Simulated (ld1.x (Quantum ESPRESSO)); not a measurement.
# Mn: generating and testing a TM potential, part 2 of 2

Aim: build the potential from the settings below, then test how well it stands in for the atom: other configurations, scattering, ghost states and the plane-wave cutoff that it needs.

ld1.x (Quantum ESPRESSO) 7.5; PBE, scalar-relativistic. The steps go on from the part before.

### 3 Transferability test

File Mn.test.in:

```
 &input
   title='Mn', zed=25., rel=1, dft='PBE', iswitch=2,
   config='[Ar] 3d5 4s0 4p0'
 /
 &test
   file_pseudo='Mn.UPF', nconf=8,
   configts(1)='3d5 4s0 4p0',
   configts(2)='3d5 4s2 4p0',
   configts(3)='3d5 4s1 4p0',
   configts(4)='3d4 4s0 4p0',
   configts(5)='3d5 4s1 4p1',
   configts(6)='3d6 4s1 4p0',
   configts(7)='3d6 4s0 4p0',
   configts(8)='3d5 4s1.5 4p0'
 /
```

On the command line:

```bash
ld1.x < Mn.test.in > Mn.test.out
```

Mn.test.out, the pseudopotential blocks, each with the warnings that came before it:

```text
     ---------------------- Testing the pseudopotential ----------------------

     Mn
     scalar relativistic calculation

     atomic number is 25.00   valence charge is  7.00
     dft =PBE   lsd =0 sic =0 latt =0  beta=0.20 tr2=1.0E-14
     mesh =1187 r(mesh) = 100.09544 xmin = -7.00 dx = 0.01250

     n l     nl             e AE (Ry)        e PS (Ry)    De AE-PS (Ry)
     3 2     3D   1( 5.00)       -1.78734       -1.78733       -0.00001
     1 0     4S   1( 0.00)       -1.42860       -1.42861        0.00000
     2 1     4P   1( 0.00)       -1.02115       -1.02114       -0.00000

     eps = 4.2E-16  iter =  5

     Etot =   -2314.829120 Ry,   -1157.414560 Ha,  -31494.854637 eV
     Etotps =   -48.298718 Ry,     -24.149359 Ha,    -657.137531 eV

     Ekin =      58.416927 Ry,      29.208463 Ha,     794.802778 eV
     Encl =     -37.413996 Ry,     -18.706998 Ha,    -509.043350 eV
     Ehrt =      20.097970 Ry,      10.048985 Ha,     273.446819 eV
     Ecxc =     -29.461530 Ry,     -14.730765 Ha,    -400.844532 eV
     (Ecc =     -19.817053 Ry,      -9.908526 Ha,    -269.624740 eV)
     Epseu=     -59.938089 Ry,     -29.969045 Ha,    -815.499245 eV

     ---------------------- End of pseudopotential test ----------------------

     ---------------------- Testing the pseudopotential ----------------------

     Mn
     scalar relativistic calculation

     atomic number is 25.00   valence charge is  7.00
     dft =PBE   lsd =0 sic =0 latt =0  beta=0.20 tr2=1.0E-14
     mesh =1187 r(mesh) = 100.09544 xmin = -7.00 dx = 0.01250

     n l     nl             e AE (Ry)        e PS (Ry)    De AE-PS (Ry)
     3 2     3D   1( 5.00)       -0.49765       -0.44659       -0.05107  !
     1 0     4S   1( 2.00)       -0.37535       -0.34884       -0.02651  !
     2 1     4P   1( 0.00)       -0.10072       -0.09764       -0.00308

     eps = 7.5E-15  iter = 13

     Etot =   -2316.594182 Ry,   -1158.297091 Ha,  -31518.869530 eV
     Etotps =   -50.038111 Ry,     -25.019055 Ha,    -680.803179 eV
     dEtot_ae =      -1.765062 Ry
     dEtot_ps =      -1.739393 Ry,   Delta E=      -0.025669 Ry

     Ekin =      55.946276 Ry,      27.973138 Ha,     761.187860 eV
     Encl =     -46.850191 Ry,     -23.425095 Ha,    -637.429320 eV
     Ehrt =      28.067286 Ry,      14.033643 Ha,     381.874878 eV
     Ecxc =     -30.227747 Ry,     -15.113874 Ha,    -411.269455 eV
     (Ecc =     -19.817053 Ry,      -9.908526 Ha,    -269.624740 eV)
     Epseu=     -56.973734 Ry,     -28.486867 Ha,    -775.167142 eV

     ---------------------- End of pseudopotential test ----------------------

     BEWARE! Errors in PS-KS equations
     ---------------------- Testing the pseudopotential ----------------------

     Mn
     scalar relativistic calculation

     atomic number is 25.00   valence charge is  7.00
     dft =PBE   lsd =0 sic =0 latt =0  beta=0.20 tr2=1.0E-14
     mesh =1187 r(mesh) = 100.09544 xmin = -7.00 dx = 0.01250

     n l     nl             e AE (Ry)        e PS (Ry)    De AE-PS (Ry)
     3 2     3D   1( 5.00)       -1.09569       -1.07733       -0.01836  !
     1 0     4S   1( 1.00)       -0.87298       -0.86032       -0.01266  !
     2 1     4P   1( 0.00)       -0.52869       -0.52378       -0.00491

     eps = 2.2E-15  iter =  9

     Etot =   -2315.975618 Ry,   -1157.987809 Ha,  -31510.453542 eV
     Etotps =   -49.440232 Ry,     -24.720116 Ha,    -672.668623 eV
     dEtot_ae =      -1.146498 Ry
     dEtot_ps =      -1.141514 Ry,   Delta E=      -0.004984 Ry

     Ekin =      57.341935 Ry,      28.670968 Ha,     780.176771 eV
     Encl =     -42.446774 Ry,     -21.223387 Ha,    -577.517781 eV
     Ehrt =      24.035088 Ry,      12.017544 Ha,     327.014031 eV
     Ecxc =     -29.837047 Ry,     -14.918523 Ha,    -405.953700 eV
     (Ecc =     -19.817053 Ry,      -9.908526 Ha,    -269.624740 eV)
     Epseu=     -58.533434 Ry,     -29.266717 Ha,    -796.387943 eV

     ---------------------- End of pseudopotential test ----------------------

     BEWARE! Errors in PS-KS equations
     Warning: n=3, l=2 expected 0 nodes, found 1
     ---------------------- Testing the pseudopotential ----------------------

     Mn
     scalar relativistic calculation

     atomic number is 25.00   valence charge is  7.00
     dft =PBE   lsd =0 sic =0 latt =0  beta=0.20 tr2=1.0E-14
     mesh =1187 r(mesh) = 100.09544 xmin = -7.00 dx = 0.01250

     n l     nl             e AE (Ry)        e PS (Ry)    De AE-PS (Ry)
     3 2     3D   1( 4.00)       -3.02839       -3.13660        0.10821  !
     1 0     4S   1( 0.00)       -2.21721       -2.19485       -0.02236  !
     2 1     4P   1( 0.00)       -1.72124       -1.71976       -0.00148

     eps = 3.4E-15  iter = 12

     Etot =   -2312.438988 Ry,   -1156.219494 Ha,  -31462.335241 eV
     Etotps =   -45.858348 Ry,     -22.929174 Ha,    -623.934603 eV
     dEtot_ae =       2.390131 Ry
     dEtot_ps =       2.440370 Ry,   Delta E=      -0.050239 Ry

     Ekin =      51.193172 Ry,      25.596586 Ha,     696.518583 eV
     Encl =     -30.453751 Ry,     -15.226876 Ha,    -414.344395 eV
     Ehrt =      13.888207 Ry,       6.944103 Ha,     188.958678 eV
     Ecxc =     -27.980902 Ry,     -13.990451 Ha,    -380.699570 eV
     (Ecc =     -19.817053 Ry,      -9.908526 Ha,    -269.624740 eV)
     Epseu=     -52.505072 Ry,     -26.252536 Ha,    -714.367899 eV

     ---------------------- End of pseudopotential test ----------------------

     ---------------------- Testing the pseudopotential ----------------------

     Mn
     scalar relativistic calculation

     atomic number is 25.00   valence charge is  7.00
     dft =PBE   lsd =0 sic =0 latt =0  beta=0.20 tr2=1.0E-14
     mesh =1187 r(mesh) = 100.09544 xmin = -7.00 dx = 0.01250

     n l     nl             e AE (Ry)        e PS (Ry)    De AE-PS (Ry)
     3 2     3D   1( 5.00)       -0.61256       -0.59775       -0.01481  !
     1 0     4S   1( 1.00)       -0.44785       -0.43431       -0.01354  !
     2 1     4P   1( 1.00)       -0.15570       -0.15407       -0.00163

     eps = 9.3E-15  iter = 14

     Etot =   -2316.310673 Ry,   -1158.155336 Ha,  -31515.012189 eV
     Etotps =   -49.771864 Ry,     -24.885932 Ha,    -677.180708 eV
     dEtot_ae =      -1.481553 Ry
     dEtot_ps =      -1.473146 Ry,   Delta E=      -0.008406 Ry

     Ekin =      57.174825 Ry,      28.587412 Ha,     777.903121 eV
     Encl =     -45.901703 Ry,     -22.950851 Ha,    -624.524482 eV
     Ehrt =      27.120328 Ry,      13.560164 Ha,     368.990854 eV
     Ecxc =     -30.081247 Ry,     -15.040623 Ha,    -409.276210 eV
     (Ecc =     -19.817053 Ry,      -9.908526 Ha,    -269.624740 eV)
     Epseu=     -58.084067 Ry,     -29.042034 Ha,    -790.273991 eV

     ---------------------- End of pseudopotential test ----------------------

     ---------------------- Testing the pseudopotential ----------------------

     Mn
     scalar relativistic calculation

     atomic number is 25.00   valence charge is  7.00
     dft =PBE   lsd =0 sic =0 latt =0  beta=0.20 tr2=1.0E-14
     mesh =1187 r(mesh) = 100.09544 xmin = -7.00 dx = 0.01250

     n l     nl             e AE (Ry)        e PS (Ry)    De AE-PS (Ry)
     3 2     3D   1( 6.00)       -0.24795       -0.19326       -0.05469  !
     1 0     4S   1( 1.00)       -0.30376       -0.26932       -0.03444  !
     2 1     4P   1( 0.00)       -0.06814       -0.07684        0.00870  !

     eps = 8.9E-15  iter = 13

     Etot =   -2316.620480 Ry,   -1158.310240 Ha,  -31519.227335 eV
     Etotps =   -50.033671 Ry,     -25.016835 Ha,    -680.742769 eV
     dEtot_ae =      -1.791360 Ry
     dEtot_ps =      -1.734953 Ry,   Delta E=      -0.056407 Ry

     Ekin =      59.807393 Ry,      29.903697 Ha,     813.721036 eV
     Encl =     -47.645383 Ry,     -23.822692 Ha,    -648.248466 eV
     Ehrt =      29.585732 Ry,      14.792866 Ha,     402.534390 eV
     Ecxc =     -30.728157 Ry,     -15.364078 Ha,    -418.077870 eV
     (Ecc =     -19.817053 Ry,      -9.908526 Ha,    -269.624740 eV)
     Epseu=     -61.053256 Ry,     -30.526628 Ha,    -830.671859 eV

     ---------------------- End of pseudopotential test ----------------------

     BEWARE! Errors in PS-KS equations
     ---------------------- Testing the pseudopotential ----------------------

     Mn
     scalar relativistic calculation

     atomic number is 25.00   valence charge is  7.00
     dft =PBE   lsd =0 sic =0 latt =0  beta=0.20 tr2=1.0E-14
     mesh =1187 r(mesh) = 100.09544 xmin = -7.00 dx = 0.01250

     n l     nl             e AE (Ry)        e PS (Ry)    De AE-PS (Ry)
     3 2     3D   1( 6.00)       -0.78680       -0.74698       -0.03982  !
     1 0     4S   1( 0.00)       -0.76259       -0.74490       -0.01768  !
     2 1     4P   1( 0.00)       -0.45155       -0.46068        0.00913  !

     eps = 6.3E-15  iter = 16

     Etot =   -2316.093436 Ry,   -1158.046718 Ha,  -31512.056536 eV
     Etotps =   -49.536011 Ry,     -24.768006 Ha,    -673.971765 eV
     dEtot_ae =      -1.264316 Ry
     dEtot_ps =      -1.237293 Ry,   Delta E=      -0.027023 Ry

     Ekin =      62.424824 Ry,      31.212412 Ha,     849.332995 eV
     Encl =     -43.537291 Ry,     -21.768646 Ha,    -592.355027 eV
     Ehrt =      25.937893 Ry,      12.968946 Ha,     352.903009 eV
     Ecxc =     -30.472856 Ry,     -15.236428 Ha,    -414.604326 eV
     (Ecc =     -19.817053 Ry,      -9.908526 Ha,    -269.624740 eV)
     Epseu=     -63.888580 Ry,     -31.944290 Ha,    -869.248416 eV

     ---------------------- End of pseudopotential test ----------------------

     ---------------------- Testing the pseudopotential ----------------------

     Mn
     scalar relativistic calculation

     atomic number is 25.00   valence charge is  7.00
     dft =PBE   lsd =0 sic =0 latt =0  beta=0.20 tr2=1.0E-14
     mesh =1187 r(mesh) = 100.09544 xmin = -7.00 dx = 0.01250

     n l     nl             e AE (Ry)        e PS (Ry)    De AE-PS (Ry)
     3 2     3D   1( 5.00)       -0.78360       -0.74801       -0.03559  !
     1 0     4S   1( 1.50)       -0.61587       -0.59455       -0.02132  !
     2 1     4P   1( 0.00)       -0.30421       -0.29831       -0.00590  !

     eps = 3.6E-15  iter = 16

     Etot =   -2316.347180 Ry,   -1158.173590 Ha,  -31515.508893 eV
     Etotps =   -49.803268 Ry,     -24.901634 Ha,    -677.607986 eV
     dEtot_ae =      -1.518060 Ry
     dEtot_ps =      -1.504551 Ry,   Delta E=      -0.013509 Ry

     Ekin =      56.662378 Ry,      28.331189 Ha,     770.930932 eV
     Encl =     -44.753417 Ry,     -22.376708 Ha,    -608.901253 eV
     Ehrt =      26.073637 Ry,      13.036819 Ha,     354.749906 eV
     Ecxc =     -30.035861 Ry,     -15.017931 Ha,    -408.658708 eV
     (Ecc =     -19.817053 Ry,      -9.908526 Ha,    -269.624740 eV)
     Epseu=     -57.750006 Ry,     -28.875003 Ha,    -785.728863 eV

     ---------------------- End of pseudopotential test ----------------------
```

3 tests gave no usable energy difference (3d5 4s1 4p0; 3d4 4s0 4p0; 3d6 4s0 4p0).

Excitation and ionisation energies from 3d5 4s0 4p0, with the error of the potential. The frozen-core shift comes from a second all-electron run, not shown, with the core orbitals held at their reference shape; it is that run's ΔE less the relaxed one.

```csv
valence configuration,charge,ΔE all-electron (eV),error AE − PS (meV),frozen-core shift (meV)
3d5 4s2 4p0,0,-24.015,-349,+5.5
3d5 4s1 4p1,0,-20.158,-114,n/a
3d6 4s1 4p0,0,-24.373,-767,n/a
3d5 4s1.5 4p0,+0.5,-20.654,-184,n/a
```

### 4 Does it scatter like the atom?

Taken from the files of the generation run. The phase is arctan(r·u′/u) with u = r·R, unwrapped, with energies in Ry. A pole is an energy at which the radial function vanishes at the test radius. The pseudo phase is shifted by a multiple of π to meet the all-electron one at the reference energy. Levels narrower than the energy grid can be missing from the poles. The last column is the largest difference on the grid between −1 and +1 Ry.

| channel | radius (bohr) | reference (Ry) | poles AE | poles PS | window around the reference with phases within 0.05 rad (Ry) | largest difference near zero (rad) |
| --- | --- | --- | --- | --- | --- | --- |
| s | 2.65 | -1.43 | 0.26 | -2.34, 1.00 | -1.6 to -0.5 | 0.078 |
| p | 2.65 | -1.02 | 1.22 | 1.04 | below 2.0 | 0.019 |
| d | 2.65 | -1.79 | -1.67, 2.84 | -1.66, 4.81 | below -0.9 | 1.143 |

Phases (rad) along the scan:

```
E (Ry)    d AE    d PS    s AE    s PS
 -4.00   1.351   1.354   1.302   4.412
 -3.52   1.329   1.334   1.261   4.349
 -3.04   1.297   1.304   1.197   4.218
 -2.56   1.239   1.250   1.079   3.436
 -2.08   1.019   1.044   0.790   1.038
 -1.60  -1.653  -1.641  -0.139  -0.113
 -1.12  -1.865  -1.829  -1.081  -1.059
 -0.64  -2.013  -1.931  -1.378  -1.332
 -0.16  -2.286  -2.064  -1.504  -1.448
  0.32  -3.039  -2.311  -1.579  -1.513
  0.80  -4.023  -2.881  -1.634  -1.556
  1.28  -4.399  -3.739  -1.685  -1.589
  1.76  -4.555  -4.210  -1.739  -1.616
  2.24  -4.641  -4.415  -1.808  -1.640
  2.72  -4.700  -4.524  -1.917  -1.663
  3.20  -4.747  -4.591  -2.136  -1.687
  3.68  -4.792  -4.638  -2.742  -1.713
  4.16  -4.840  -4.673  -3.801  -1.744
  4.64  -4.903  -4.703  -4.267  -1.783
```

### 5 Cutoff and ghost test in a Bessel basis

A separate test, outside the generator: the pseudo-atom's Hamiltonian at the reference potential is diagonalised in spherical Bessel functions j_l(qr) that vanish at 20 bohr, with q² up to the cutoff.

All-electron valence levels (Ry): 4s -1.4286, 3d -1.7873, 4p -1.0212. The lowest levels of each channel (Ry) by cutoff; the last column sums, over occupied levels, occupation times the distance from the level at 400 Ry. A positive value at high cutoff is not a bound level.

```
cutoff (Ry)     s #1     s #2     d #1     p #1     f #1  Σ f·Δε (mRy)
          8  -1.5983  -1.3857  -0.5860  -1.0197  -0.2750        6006.5
         21  -2.1928  -1.4271  -0.5978  -1.0211  -0.2750        5947.7
         45  -2.3814  -1.4285  -0.7197  -1.0211  -0.2750        5338.2
         70  -2.4054  -1.4286  -1.3025  -1.0211  -0.2750        2424.2
        120  -2.4102  -1.4286  -1.7604  -1.0211  -0.2750         134.7
        160  -2.4107  -1.4286  -1.7866  -1.0211  -0.2750           3.6
        180  -2.4108  -1.4286  -1.7871  -1.0211  -0.2750           1.0
        230  -2.4109  -1.4286  -1.7872  -1.0211  -0.2750           0.6
        400  -2.4109  -1.4286  -1.7873  -1.0211  -0.2750           0.0
```

The sum stays within 10 mRy from 160 Ry and within 1 mRy from 180 Ry. The sum leaves out empty levels, which can need more. Ghost test: ghost state, bound below the all-electron valence or empty levels of the same l: s at -32.8 eV.

### 6 Summary of results

What follows sums up all 2 parts.

| quantity | value |
| --- | --- |
| cutoffs for 10 and 1 mRy, occupied levels | 160 Ry and 180 Ry |
| bound ghosts | s at -32.80 eV |
| largest test error (AE − PS) | -767 meV, for 3d6 4s1 4p0 (3 tests unsolved) |
| largest phase difference near zero energy, channels read | 1.143 rad |

**Reading.** A bound ghost (s) makes it unfit for use: electrons can fall into a state that the atom doesn't have. By total energies transferability is poor: the largest error is 767 meV on 24.4 eV, for 3d6 4s1 4p0. Of the tests 3 gave no usable energy difference, which is a warning in itself. It counts as very hard, with 160 Ry needed at the looser tolerance. Of the channels read, d scatters worst near zero energy, by up to 1.14 rad. The pseudo curves have a pole with no partner nearby in the atom's: s at -2.34 Ry. All of this concerns the isolated atom, not yet a solid.

Run time: the run behind this needed 7 s on one thread of AMD EPYC 7R43. The machine was shared with other jobs.
